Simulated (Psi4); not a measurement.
# ZrO (SMILES [O][Zr]) at CCSD(T)/def2-TZVP (core potential)

What is the energy change on altering one bond length of ZrO at CCSD(T)/def2-TZVP (core potential)? 

Program for the calculation: Psi4 1.11.

## Step 1: The molecule

ZrO: 2 atoms, total charge 0, spin state singlet. SMILES: `[O][Zr]`. Geometry: the measured bond length.

Bond lengths: O1–Zr2 1.712 Å.

## Step 2: A single-point energy at CCSD(T)/def2-TZVP (core potential)

Input file job.py:

```python
import psi4

psi4.set_memory('1600 MB')
psi4.set_num_threads(1)
psi4.core.set_output_file('psi4.out', False)

mol = psi4.geometry("""
O
Zr 1 1.7116
symmetry c1
no_reorient
no_com
""")

psi4.set_options({
    'basis': 'def2-TZVP',
    'puream': True,
    'e_convergence': 1e-09,
    'd_convergence': 1e-08,
    'scf_type': 'pk',
    'num_frozen_docc': 1,
})

energy_value, wavefunction = psi4.energy('ccsd(t)', return_wfn=True)
print(f'total energy {energy_value:.8f} hartree = {energy_value * 27.211386:.5f} eV')
for k, v in sorted(psi4.core.scalar_variables().items()):
    print(f'{k:45s} {v:18.10f}')
```

Run with:

```
python job.py
```

psi4.out:

```text
[...]
    !!!  WARNING: ECP capability is in beta. Please check occupations closely.  !!!
[...]
  Running in c1 symmetry.
[...]
  Nuclear repulsion =   29.680423127085774
[...]
  Multiplicity = 1
[...]
  Nalpha       = 10
  Nbeta        = 10
[...]
    Number of basis functions: 71
[...]
   @RHF iter   1:  -121.02907311466974   -3.46192e-01   1.21110e-02 DIIS/ADIIS
[...]
   @RHF iter  17:  -121.38769061565247   -2.40163e-12   3.50746e-09 DIIS
[...]
    Orbital Energies [Eh]
    ---------------------
    Doubly Occupied:
       1A    -20.551543     2A     -2.629372     3A     -1.657848
       4A     -1.593495     5A     -1.593495     6A     -1.164256
       7A     -0.504951     8A     -0.494735     9A     -0.494735
      10A     -0.247409
[...]
  @RHF Final Energy:  -121.38769061565247
   => Energetics <=
    Nuclear Repulsion Energy =             29.6804231270857741
    One-Electron Energy =                -240.2725521965954556
    Two-Electron Energy =                  89.2044384538571933
    Total Energy =                       -121.3876906156524740
[...]
 Multipole Moments:
 ------------------------------------------------------------------------------------
     Multipole            Electronic (a.u.)      Nuclear  (a.u.)        Total (a.u.)
 ------------------------------------------------------------------------------------
 L = 1.  Multiply by 2.5417464519 to convert [e a0] to [Debye]
 Dipole X            :          0.0000002            0.0000000            0.0000002
 Dipole Y            :          0.0000005            0.0000000            0.0000005
 Dipole Z            :         17.2900605          -16.1050990            1.1849615
 Magnitude           :                                                    1.1849615
[...]
      * MP2 total energy                      = -121.941613385378304
[...]
      * CCSD total energy                     = -121.918246097270256
[...]
      * CCSD(T) total energy                  = -121.949222738915637
```

On the terminal:

```text
total energy -121.94922274 hartree = -3318.40737 eV
(T) CORRECTION ENERGY                              -0.0309766416
CC D1 DIAGNOSTIC                                    0.0646361522
CC D2 DIAGNOSTIC                                    0.2637741721
CC NEW D1 DIAGNOSTIC                                0.0646361522
CC T1 DIAGNOSTIC                                    0.0263954626
CCSD CORRELATION ENERGY                            -0.5305554816
CCSD DOUBLES ENERGY                                -0.5305554816
CCSD ITERATIONS                                    22.0000000000
CCSD OPPOSITE-SPIN CORRELATION ENERGY              -0.3950432719
CCSD SAME-SPIN CORRELATION ENERGY                  -0.1355122098
CCSD SINGLES ENERGY                                 0.0000000000
CCSD TOTAL ENERGY                                -121.9182460973
CCSD(T) CORRELATION ENERGY                         -0.5615321233
CCSD(T) TOTAL ENERGY                             -121.9492227389
CURRENT CORRELATION ENERGY                         -0.5615321233
CURRENT ENERGY                                   -121.9492227389
CURRENT REFERENCE ENERGY                         -121.3876906157
DD SOLVATION ENERGY                                 0.0000000000
HF KINETIC ENERGY                                  89.6261738762
HF POTENTIAL ENERGY                              -211.0138644918
HF TOTAL ENERGY                                  -121.3876906157
HF VIRIAL RATIO                                     2.3543776931
MP2 CORRELATION ENERGY                             -0.5539227697
MP2 DOUBLES ENERGY                                 -0.5539227697
MP2 OPPOSITE-SPIN CORRELATION ENERGY               -0.3911209818
MP2 SAME-SPIN CORRELATION ENERGY                   -0.1628017880
MP2 SINGLES ENERGY                                 -0.0000000000
MP2 TOTAL ENERGY                                 -121.9416133854
NUCLEAR REPULSION ENERGY                           29.6804231271
ONE-ELECTRON ENERGY                              -240.2725521966
PCM POLARIZATION ENERGY                             0.0000000000
PE ENERGY                                           0.0000000000
SCF ITERATION ENERGY                             -121.3876906157
SCF ITERATIONS                                     17.0000000000
SCF TOTAL ENERGY                                 -121.3876906157
TWO-ELECTRON ENERGY                                89.2044384539
```

Run time: 9.3 s. Hardware: 1 thread of Intel Xeon 6975P-C (Granite Rapids), shared host; peak memory 0.43 GiB.

## Step 3: The distorted shape, same level

Input file input.in:

```
memory 1600 mb

molecule {
  0 1
  O
  Zr 1 2.2251
  units angstrom
  symmetry c1
  no_reorient
  no_com
}

set {
  puream true
  e_convergence 1e-09
  d_convergence 1e-08
  scf_type pk
  num_frozen_docc 1
}

energy('ccsd(t)/def2-TZVP')
```

Run with:

```
psi4 -i input.in -o input.out -n 1
```

input.out:

```text
[...]
    !!!  WARNING: ECP capability is in beta. Please check occupations closely.  !!!
[...]
  Running in c1 symmetry.
[...]
  Nuclear repulsion =   22.830889499042744
[...]
  Multiplicity = 1
[...]
  Nalpha       = 10
  Nbeta        = 10
[...]
    Number of basis functions: 71
[...]
   @RHF iter   1:  -120.73247924736512   -4.46121e-01   1.26631e-02 DIIS/ADIIS
[...]
   @RHF iter  25:  -121.23851268103884   -1.28608e-11   7.89692e-09 DIIS
[...]
    Orbital Energies [Eh]
    ---------------------
    Doubly Occupied:
       1A    -20.500538     2A     -2.681622     3A     -1.645571
       4A     -1.645571     5A     -1.639179     6A     -1.102105
       7A     -0.385438     8A     -0.367546     9A     -0.367545
      10A     -0.288148
[...]
  @RHF Final Energy:  -121.23851268103884
   => Energetics <=
    Nuclear Repulsion Energy =             22.8308894990427440
    One-Electron Energy =                -226.8922764404998134
    Two-Electron Energy =                  82.8228742604182315
    Total Energy =                       -121.2385126810388414
[...]
 Multipole Moments:
 ------------------------------------------------------------------------------------
     Multipole            Electronic (a.u.)      Nuclear  (a.u.)        Total (a.u.)
 ------------------------------------------------------------------------------------
 L = 1.  Multiply by 2.5417464519 to convert [e a0] to [Debye]
 Dipole X            :         -0.0000027            0.0000000           -0.0000027
 Dipole Y            :          0.0000053            0.0000000            0.0000053
 Dipole Z            :         24.0544402          -20.9368169            3.1176234
 Magnitude           :                                                    3.1176234
[...]
      * MP2 total energy                      = -121.834690967844139
[...]
      * CCSD total energy                     = -121.794374247353673
[...]
      * CCSD(T) total energy                  = -121.847570363405708
[...]
```

It took 11 s on 1 thread of Intel Xeon 6975P-C (Granite Rapids), shared host; peak memory 0.44 GiB.

## Step 4: Results

At CCSD(T)/def2-TZVP (core potential), 1 core orbital frozen:

| quantity | value |
| --- | --- |
| first shape: total energy | -121.94922 Eh |
| first shape: HOMO energy (Hartree–Fock orbitals) | -6.73 eV |
| first shape: LUMO energy (Hartree–Fock orbitals) | 0.32 eV |
| first shape: HOMO–LUMO gap (Hartree–Fock orbitals) | 7.05 eV |
| first shape: correlation energy (1 core orbital frozen) | -561.5 mEh |
| first shape: (T) correction | -30.98 mEh |
| first shape: T1 diagnostic | 0.026 |
| distorted shape: total energy | -121.84757 Eh |
| distorted shape: HOMO energy (Hartree–Fock orbitals) | -7.84 eV |
| distorted shape: LUMO energy (Hartree–Fock orbitals) | -0.41 eV |
| distorted shape: HOMO–LUMO gap (Hartree–Fock orbitals) | 7.43 eV |
| distorted shape: correlation energy (1 core orbital frozen) | -609.1 mEh |
| distorted shape: (T) correction | -53.20 mEh |
| distorted shape: T1 diagnostic | 0.061 |
| energy change with the O1–Zr2 bond stretched from 1.712 to 2.225 Å | 2.766 eV |

What this shows: With the O1–Zr2 bond stretched from 1.712 to 2.225 Å the energy rises by 2.77 eV (64 kcal/mol). The first shape isn't relaxed at this level, so the change isn't measured from a minimum. The triples (first shape) make up 5.5 % of the correlation energy. The T1 diagnostic (distorted shape) of 0.061 is above the customary mark for such species, so a single reference may not serve. The triples (distorted shape) make up 8.7 % of the correlation energy.
